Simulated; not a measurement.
# A two-dimensional sheet of ZnO of the honeycomb type: a line through an energy map, part 2 of 2

One line of a two-coordinate grid on a two-dimensional sheet of ZnO of the honeycomb type (2 atoms in the cell): buckling: height of Zn1 above O2 is varied, at lattice constant a of the sheet (both vectors scaled alike) = 3.199 Å.

DFT PBE, scalar-relativistic, plane waves, PAW. The steps go on from the part before.

### 10 The run at (3.199 Å, 0.857 Å)

The input, input.yaml:

```yaml
crystal:
  lattice:
    - [3.199, 0.0, 0.0]
    - [-1.5995, 2.7704152667, 0.0]
    - [0.0, 0.0, 28.0]
  atoms:
    - { symbol: Zn, position: [0.3333333333, 0.6666666667, 0.5153035714] }
    - { symbol: O, position: [0.6666666667, 0.3333333333, 0.4846964286] }
  periodic: [true, true, false]
basis:
  ecutwfc: 420
kpoints:
  mp_grid: { grid: [9, 9, 1] }
hamiltonian:
  xc: pbe
  pseudopotentials: { kind: paw, paw: { folder: soft_1 } }
scf:
  occupations: { method: gaussian, width: 0.02 }
output:
  forces: true
  stress: true
  eigenvalues: true
  write_density: true
  write_potential: true
  elf: true
  volumetric_format: npy
```

Run with:

```console
$ dft run input.yaml --threads 1 --pin off --max-ram 3072MiB --backend cpu --events-out ev --progress --plain --runs-dir out
```

The program printed:

```text
Warning: RAYON_NUM_THREADS=1 ignored (pool sized by the plan → 1); use --threads N
Engine: dft, x86_64-unknown-linux-gnu
Pseudopotentials: kind: paw
Pseudopotential: Zn, paw, valence charge 12, recommended cutoff 420 eV (normal), <dir>
Pseudopotential: O, paw, valence charge 6, recommended cutoff 420 eV (normal), <dir>
Functional definition: PBE
  parameter kappa = 0.804
  parameter beta = 0.06672455060314922
  exchange = pbe_x(kappa = kappa, mu = beta*pi^2/3)
  correlation = pbe_c(beta = beta)
Crystal: 2 atoms, lattice volume = 248.152 Å³
Basis set: ecut = 420 eV, 4917 PW (Γ), exchange–correlation on 48×48×384 points (8 copies of the dense FFT grid, shifted against one another)
Bands: 13, of which v1, the nominal top of the filled ones, is band 9 counted from 1 (8 counted from 0)
Symmetry: 6 space group operations
Space group: P3m1 (ITA 156), of the structure as read, at distance tolerance 6.3e-5 Å
k-points: 12 of 81 (time reversal used)
Non-local potential: Zn, projectors of the file, l = 0: 2, l = 1: 2, l = 2: 3, l = 3: 1
Non-local potential: O, projectors of the file, l = 0: 2, l = 1: 2, l = 2: 1
PAW form: soft (Blöchl's): semilocal exchange-correlation on the pseudo side does not see the compensation charge
PAW one-centre angular grid: Zn, 590 points (default); XC on 64 Gauss nodes
PAW one-centre angular grid: O, 110 points (default); XC on 64 Gauss nodes
Initial density: superposition of atomic densities (neutral atoms: chi_scale 0, normalization atom)
Initial wavefunctions: pseudopotential atomic-orbital guess
Functional: x = pbe(κ = 0.804, μ = 0.2195149727645171), c = pbe(β = 0.06672455060314922)
SCF iter   1: F=—  HF=-3887.793351 eV  |F-HF|=—  |Δ(HF+E_count)|=         —  Δρ=5.25e-2  dr2=1.29e1  ethr=3.10e-3  ⟨swp⟩=9.6  Hψ=1341  notcnv=0
preconditioner: auto → none  [insulator: Δε(μ)=2.466 eV  Ē_g=12.338 eV  σ=0.020 eV  W_gap=1.00  n_scr=14 (ndim 8)  ℏωp=10.0 eV  f_vac=0.827  D(μ)=0.00/eV (n_scr^D=0)  ε∞_Penn≈1.7]
SCF iter   2: F=—  HF=-3897.070056 eV  |F-HF|=—  |Δ(HF+E_count)|=    9.28e0  Δρ=1.60e-1  dr2=3.84e2  ethr=3.10e-3  ⟨swp⟩=7.8  Hψ=764  notcnv=0  defer=2  recentre
preconditioner: auto → LDOS  [insulator: Δε(μ)=0.115 eV  Ē_g=8.505 eV  σ=0.020 eV  W_gap=0.51  n_scr=14 (ndim 8)  ℏωp=10.0 eV  f_vac=0.837  D(μ)=12.49/eV (n_scr^D=128)  ε∞_Penn≈2.4  β→1.0]
SCF iter   3: F=—  HF=-3886.228040 eV  |F-HF|=—  |Δ(HF+E_count)|=    1.08e1  Δρ=3.16e-2  dr2=5.81e0  ethr=3.10e-3  ⟨swp⟩=4.4  Hψ=634  notcnv=0  defer=3
SCF iter   4: F=—  HF=-3885.418577 eV  |F-HF|=—  |Δ(HF+E_count)|=   8.09e-1  Δρ=1.48e-2  dr2=1.17e0  ethr=3.10e-3  ⟨swp⟩=4.5  Hψ=454  notcnv=0
SCF iter   5: F=—  HF=-3885.243021 eV  |F-HF|=—  |Δ(HF+E_count)|=   1.76e-1  Δρ=4.18e-3  dr2=1.11e-1  ethr=3.10e-3  ⟨swp⟩=4.1  Hψ=435  notcnv=0
SCF iter   6: F=—  HF=-3885.245293 eV  |F-HF|=—  |Δ(HF+E_count)|=   2.27e-3  Δρ=3.85e-3  dr2=1.55e-1  ethr=6.17e-4  ⟨swp⟩=4.1  Hψ=488  notcnv=0
SCF iter   7: F=—  HF=-3885.230630 eV  |F-HF|=—  |Δ(HF+E_count)|=   1.47e-2  Δρ=1.94e-3  dr2=1.02e-1  ethr=6.17e-4  ⟨swp⟩=3.2  Hψ=271  notcnv=0
SCF iter   8: F=—  HF=-3885.217172 eV  |F-HF|=—  |Δ(HF+E_count)|=   1.35e-2  Δρ=1.27e-3  dr2=5.93e-2  ethr=5.68e-4  ⟨swp⟩=3.2  Hψ=316  notcnv=0
SCF iter   9: F=—  HF=-3885.201583 eV  |F-HF|=—  |Δ(HF+E_count)|=   1.56e-2  Δρ=9.38e-4  dr2=3.11e-2  ethr=3.30e-4  ⟨swp⟩=4.4  Hψ=279  notcnv=0
SCF iter  10: F=—  HF=-3885.190895 eV  |F-HF|=—  |Δ(HF+E_count)|=   1.07e-2  Δρ=5.71e-4  dr2=5.22e-3  ethr=1.73e-4  ⟨swp⟩=5.2  Hψ=290  notcnv=0  defer=1
SCF iter  11: F=—  HF=-3885.189209 eV  |F-HF|=—  |Δ(HF+E_count)|=   1.69e-3  Δρ=3.06e-4  dr2=1.39e-4  ethr=2.90e-5  ⟨swp⟩=4.8  Hψ=418  notcnv=0
SCF iter  12: F=—  HF=-3885.189172 eV  |F-HF|=—  |Δ(HF+E_count)|=   3.65e-5  Δρ=5.95e-5  dr2=1.44e-5  ethr=7.70e-7  ⟨swp⟩=2.8  Hψ=339  notcnv=0
SCF iter  13: F=—  HF=-3885.189157 eV  |F-HF|=—  |Δ(HF+E_count)|=   1.52e-5  Δρ=9.52e-6  dr2=1.27e-7  ethr=8.03e-8  ⟨swp⟩=2.7  Hψ=339  notcnv=0
SCF iter  14: F=-3885.189159 eV  HF=-3885.189159 eV  |F-HF|=8.97e-8  |Δ(HF+E_count)|=   1.89e-6  Δρ=2.19e-6  dr2=1.08e-8  ethr=5.56e-10  ⟨swp⟩=18.5  Hψ=1984  notcnv=0
SCF 1 converged in 14 iterations: F = -3885.189159 eV  dr2 = 1.08e-8
WARN: The output density's exchange-correlation potential varies sharply where the density is thin. Do not read a vacuum level from v_tot or v_xc, or from such a field of the output density. On a cell that repeats whose density bears no net charge and no dipole along the vacuum's axis use v_es (v_loc + v_h of the components); under efield.dipole_correction with no amplitude use v_es + v_field, which holds any external_charges[].barrier, or the levels of the report's work_function block, which leave it out; under a non-zero efield.amplitude the vacuum is tilted and has no level; on a cell that repeats and bears such a dipole with no correction it is tilted too, and efield.dipole_correction with no amplitude gives each side of its ramp a level where efield: is served; in a cell that repeats whose density bears a net charge (total_charge, or a fill off its count) it is curved and has none; of a slab under crystal.periodic whose density bears no net charge use v_es, which has a level on each side, short of where the two are joined; of another it falls or rises all the way out and has none; of a slab beside external_charges read slab_vacuum_level instead, which it has where they leave it neutral. The grid or the basis barely resolves most such structure, and the values can differ between equally converged runs; as a rule a tighter scf.convergence.dr2_threshold does not remove it. Where the density itself ripples (under the LDA too) a higher basis.ecutwfc lessens it. The files hold the spikes' plane waves up to the density's cutoff. Files: v_tot_of_output_density and the like, and their columns of v_z.tsv (output.write_potential); v_xc_of_output_density and the like, and their columns of v_comp_z.tsv (output.write_potential_components). Measured: with its Gaussian average of σ = 0.25 Å subtracted twice, the exchange-correlation potential is over 0.1 eV at 1 of the grid points where the equally averaged density (valence and model cores) is under 1e-3 e/Å³, and 0.113 eV at the most among them, at an averaged density of 9.0e-8 e/Å³. The input density's (outcome.potential() and, of a run that writes arrays, v_tot and v_xc) is over 0.1 eV, so measured, at 8 points of its own thin density, 0.139 eV at the most. See output.write_potential in the manual, Limitations
SCF converged after 14 iterations
Free energy (F): -3885.189159 eV
Harris-Foulkes:  -3885.189159 eV  (|F-HF|=8.97e-8)
Internal energy: -3885.189159 eV  (E = F + TS)
E sigma→0 (E₀):  -3885.189159 eV
Fermi energy:    -5.387434 eV
--- Per-component energies (eV) ---
  E_band       = -198.794427
  E_kinetic    = 309.057511
  E_local      = -23196.378613  (includes V_loc(G=0)·N_el)
  E_nonlocal   = 874.580759
  E_hartree    = 11207.754972
  E_xc         = -147.197580
  E_vxc        = -138.486849  (∫ρ·V_xc dr)
  E_paw        = -2060.141122  (= ΣΔE_a)
  E_vpaw       = -463.077695  (= ΣTr[D̂ρ^β])
  E_aug_tail   = 0.000485  (compensation charges beyond the density's cutoff)
  E_ewald      = 9127.134430
  E_smearing   = -0.000000  (= −TS)
  E_closure    = 0.000000  (closes the sum)
  Σ components = -3885.189159   (vs F -3885.189159, Δ=0.00e0)
--- Forces (eV/Å), atoms counted from 1 ---
  atom   1  Zn    -0.00000000    -0.00000000    -3.24191072
  atom   2  O     -0.00000000    -0.00000000     3.24191425
  max |Σ_I F_I| component: 3.52e-6 eV/Å
--- 2D stress c σ (N/m, compression-positive) ---
       -2.315629       0.000000       0.000000
        0.000000      -2.315629       0.000000
        0.000000       0.000000       0.000000
  P = ½ c Tr σ = -2.3156 N/m
--- Band table (eV; the first three rows and the last of 12) ---
  k-point 0: bands = ["-22.3887", "-11.3413", "-11.3413", "-11.2621", "-10.7936", "-10.7936", "-8.9339", "-5.7146", "-5.7146", "-5.0607", "-2.3979 (-2.4096°)", "-1.7020", "-0.6737"]
  k-point 1: bands = ["-22.3365", "-11.3717", "-11.3077", "-11.2059", "-10.8197", "-10.7897", "-8.8045", "-6.1322", "-5.8123", "-4.8806", "-2.1281 (-2.1430°)", "-1.4362", "-0.3783"]
  k-point 2: bands = ["-22.2019", "-11.3903", "-11.2337", "-11.0942", "-10.8674", "-10.7619", "-8.5557", "-6.8817", "-6.0634", "-4.4693", "-1.3807 (-1.3988°)", "-0.6843", "0.4209"]
  k-point 11: bands = ["-21.8685", "-11.3267", "-10.9686", "-10.8762", "-10.7655", "-10.4870", "-8.9708", "-7.9285", "-6.7671", "-1.9937", "0.2806", "1.2958", "3.9160"]
  ° read free of the cell's end (the report's vacuum.weakly_bound_levels)
```

Run time: 8.5 s. Hardware: 1 thread of Intel Xeon Platinum 8259CL at 2.50GHz (Skylake/Cascade Lake), shared host; peak memory 0.47 GiB.

This gives gap on the mesh 0.65 eV (a mesh can miss band crossings, so it may be none).

Density in a lattice plane of the grid's cell (edges 3.20 and 28.00 Å, at 0.333 of the third edge), which holds O.

Values in e/Å³, 12 rows by 6 columns:
```
0.00 0.00 0.00 0.00 0.00 0.00
0.00 0.00 0.00 0.00 0.00 0.00
0.00 0.00 0.00 0.00 0.00 0.00
0.00 0.00 0.00 0.00 0.00 0.00
0.01 0.01 0.01 0.01 0.01 0.01
0.30 0.27 0.33 1.27 3.20 1.31
0.00 0.00 0.00 0.00 0.00 0.00
0.00 0.00 0.00 0.00 0.00 0.00
0.00 0.00 0.00 0.00 0.00 0.00
0.00 0.00 0.00 0.00 0.00 0.00
0.00 0.00 0.00 0.00 0.00 0.00
0.00 0.00 0.00 0.00 0.00 0.00
```
Columns run along the first of these edges and rows up along the second, over one cell in 6 and 12 even steps from the bottom left corner. Atoms in the plane (fractional): O at (0.67, 0.48).

ELF in the same plane.

Values, 12 rows by 6 columns:
```
0.00 0.00 0.00 0.00 0.00 0.00
0.00 0.00 0.00 0.00 0.00 0.00
0.00 0.00 0.00 0.00 0.00 0.00
0.00 0.00 0.00 0.00 0.00 0.00
0.07 0.08 0.07 0.06 0.05 0.06
0.20 0.13 0.24 0.77 0.66 0.76
0.01 0.00 0.01 0.03 0.05 0.03
0.00 0.00 0.00 0.00 0.00 0.00
0.00 0.00 0.00 0.00 0.00 0.00
0.00 0.00 0.00 0.00 0.00 0.00
0.00 0.00 0.00 0.00 0.00 0.00
0.00 0.00 0.00 0.00 0.00 0.00
```
Columns run along the first of these edges and rows up along the second, over one cell in 6 and 12 even steps from the bottom left corner. Atoms in the plane (fractional): O at (0.67, 0.48).

Both are smooth fields of the valence electrons: close to the nuclei they are not physical.

The highest ELF values outside the cores: 0.85 beside O, off the lines to its neighbours, 0.6 Å from O.

### 11 The run at (3.199 Å, 1.000 Å)

The input, input.yaml:

```yaml
crystal:
  lattice:
    - [3.199, 0.0, 0.0]
    - [-1.5995, 2.7704152667, 0.0]
    - [0.0, 0.0, 28.0]
  atoms:
    - { symbol: Zn, position: [0.3333333333, 0.6666666667, 0.5178571429] }
    - { symbol: O, position: [0.6666666667, 0.3333333333, 0.4821428571] }
  periodic: [true, true, false]
basis:
  ecutwfc: 420
kpoints:
  mp_grid: { grid: [9, 9, 1] }
hamiltonian:
  xc: pbe
  pseudopotentials: { kind: paw, paw: { folder: soft_1 } }
scf:
  occupations: { method: gaussian, width: 0.02 }
output:
  forces: true
  stress: true
  eigenvalues: true
```

Run with:

```console
$ dft run input.yaml --threads 1 --pin off --max-ram 3072MiB --backend cpu --events-out ev --progress --plain --runs-dir out
```

The program printed, cut to the lines that bear on the results:

```text
Warning: RAYON_NUM_THREADS=1 ignored (pool sized by the plan → 1); use --threads N
[...]
[... 4 set-up lines as earlier in the session ...]
[...]
Crystal: 2 atoms, lattice volume = 248.152 Å³
Basis set: ecut = 420 eV, 4917 PW (Γ), exchange–correlation on 48×48×384 points (8 copies of the dense FFT grid, shifted against one another)
Bands: 13, of which v1, the nominal top of the filled ones, is band 9 counted from 1 (8 counted from 0)
[... 2 set-up lines as earlier in the session ...]
k-points: 12 of 81 (time reversal used)
[...]
SCF iter   1: F=—  HF=-3887.481188 eV  |F-HF|=—  |Δ(HF+E_count)|=         —  Δρ=5.33e-2  dr2=1.51e1  ethr=3.10e-3  ⟨swp⟩=9.3  Hψ=1355  notcnv=0
[...]
SCF converged after 16 iterations
an eigenvalue changed by more than its tolerance at an iteration that met the thresholds in force, so the SCF went on 1 time: the last check found none over its tolerance
Free energy (F): -3884.678426 eV
[...]
E sigma→0 (E₀):  -3884.678426 eV
Fermi energy:    -5.577284 eV
[...]
--- Forces (eV/Å), atoms counted from 1 ---
  atom   1  Zn    -0.00000000    -0.00000000    -3.88273645
  atom   2  O      0.00000000    -0.00000000     3.88270665
[...]
--- 2D stress c σ (N/m, compression-positive) ---
       -3.040920       0.000000       0.000000
        0.000000      -3.040920       0.000000
        0.000000       0.000000       0.000000
  P = ½ c Tr σ = -3.0409 N/m
--- Band table (eV; the first three rows and the last of 12) ---
  k-point 0: bands = ["-22.1651", "-11.4841", "-11.4091", "-11.4091", "-11.0391", "-11.0391", "-9.2778", "-5.7192", "-5.7192", "-5.4363", "-2.6592 (-2.6697°)", "-1.9378", "-0.8829"]
[...]
  ° read free of the cell's end (the report's vacuum.weakly_bound_levels)
```

Run time: 8.6 s. Hardware: 1 thread of Intel Xeon Platinum 8259CL at 2.50GHz (Skylake/Cascade Lake), shared host; peak memory 0.46 GiB.

Read from this run: gap on the mesh 0.28 eV (a mesh can miss band crossings, so it may be none).

### 12 The line in numbers

This closing draws on all 2 parts.

| buckling: height of Zn1 above O2 (Å) | step | energy (meV/atom) | slope (meV/atom per Å) | band gap on the k-mesh (eV) |
| --- | --- | --- | --- | --- |
| 0.000 | 3 | 0 | 0 | 1.64 |
| 0.143 | 4 | 11 | 154 | 1.60 |
| 0.286 | 5 | 46 | 347 | 1.50 |
| 0.429 | 6 | 113 | 602 | 1.36 |
| 0.571 | 8 | 220 | 914 | 1.19 |
| 0.714 | 9 | 376 | 1265 | 0.96 |
| 0.857 | 10 | 582 | 1621 | 0.65 |
| 1.000 | 11 | 837 | 1941 | 0.28 |

Energies count from the lowest point of the line. Slopes come from the forces (and the stress, where the cell changes), not from differences of energies.

```tsv
run	outcome
step 7, run with xc pbesol (against step 6)	converged; the gap on the mesh goes from 1.36 to 1.38 eV; the largest force goes from 1.20 to 1.38 eV/Å
```

In words: The highest point computed, at 1.000 Å, lies 837 meV/atom above the lowest. This is one cut through a surface in two coordinates; the map's lowest point lies off it.

The gaps are Kohn-Sham values of a semilocal functional, not quasiparticle or optical gaps. Such gaps usually fall short of the measured ones.
